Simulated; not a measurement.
# Mn3O4 (Hausmannite): a series of runs

Program: an electronic-structure code. Level of theory: DFT PBE+U, scalar-relativistic, plane waves, PAW. These are calculated values, not measurements.

## 1. The structure to begin with

The structure is tetragonal, space group I4_1/amd (No. 141). Conventional cell: a = 5.883 Å, b = 5.883 Å, c = 9.675 Å, α = 90.00°, β = 90.00°, γ = 90.00°. Mn (site symmetry -4m2) is surrounded by 4 O at 2.08 Å. Mn (site symmetry 2/m) has 4 O at 1.97 Å as nearest neighbours. Around O (site symmetry m) lie 3 Mn at 1.97 to 2.08 Å.

Coordinates:

```cif
data_structure
_symmetry_space_group_name_H-M 'I4_1/amd:1'
_symmetry_Int_Tables_number 141
_cell_length_a 5.8826
_cell_length_b 5.8826
_cell_length_c 9.6754
_cell_angle_alpha 90.000
_cell_angle_beta 90.000
_cell_angle_gamma 90.000
_cell_volume 334.82
loop_
_atom_site_label
_atom_site_type_symbol
_atom_site_symmetry_multiplicity
_atom_site_Wyckoff_symbol
_atom_site_fract_x
_atom_site_fract_y
_atom_site_fract_z
_atom_site_occupancy
Mn1 Mn 4 a 0.00000 0.00000 0.00000 1
Mn2 Mn 8 d 0.50000 0.75000 0.12500 1
O1 O 16 h 0.00000 0.22178 0.38223 1
```

## 2. Coarse mesh, to find the state of the open shells

Contents of input.yaml:

```yaml
crystal:
  lattice:
    - [-2.941287567, 2.941287567, 4.8377227852]
    - [2.941287567, -2.941287567, 4.8377227852]
    - [2.941287567, 2.941287567, -4.8377227852]
  atoms:
    - { symbol: Mn, position: [0.0, 0.0, 0.0], spin: 4.0 }
    - { symbol: Mn, position: [0.75, 0.25, 0.5], spin: 4.0 }
    - { symbol: Mn, position: [0.875, 0.625, 0.25], spin: -4.0 }
    - { symbol: Mn, position: [0.375, 0.625, 0.25], spin: -4.0 }
    - { symbol: Mn, position: [0.375, 0.625, 0.75], spin: -4.0 }
    - { symbol: Mn, position: [0.375, 0.125, 0.75], spin: -4.0 }
    - { symbol: O, position: [0.6040127846, 0.3822302487, 0.2217825359] }
    - { symbol: O, position: [0.1322302487, 0.4104477128, 0.2782174641] }
    - { symbol: O, position: [0.1604477128, 0.3822302487, 0.7782174641] }
    - { symbol: O, position: [0.1322302487, 0.8540127846, 0.7217825359] }
    - { symbol: O, position: [0.1459872154, 0.8677697513, 0.2782174641] }
    - { symbol: O, position: [0.6177697513, 0.3959872154, 0.7782174641] }
    - { symbol: O, position: [0.5895522872, 0.8677697513, 0.7217825359] }
    - { symbol: O, position: [0.6177697513, 0.8395522872, 0.2217825359] }
basis:
  ecutwfc: 420
  ecutrho_ratio: 4
kpoints:
  mp_grid: { grid: [4, 4, 4] }
hamiltonian:
  xc: pbe
  hubbard: { sites: [{ species: Mn, l: d, u_eff: 3.9 }] }
scf:
  occupations: { method: gaussian, width: 0.05 }
output:
  forces: true
  stress: true
  eigenvalues: true
  populations: true
  hubbard: { sites: [{ species: Mn, l: d }] }
magnetization:
  spin_polarized: true
```

The run is started by

```
> dft run input.yaml --threads 4 --pin off --max-ram 10240MiB --backend cpu --events-out ev --progress --plain --runs-dir out
```

What time and memory should one allow on 4 threads of Arm Neoverse V1, shared host?

About 16 s, with a peak of 0.98 GiB.
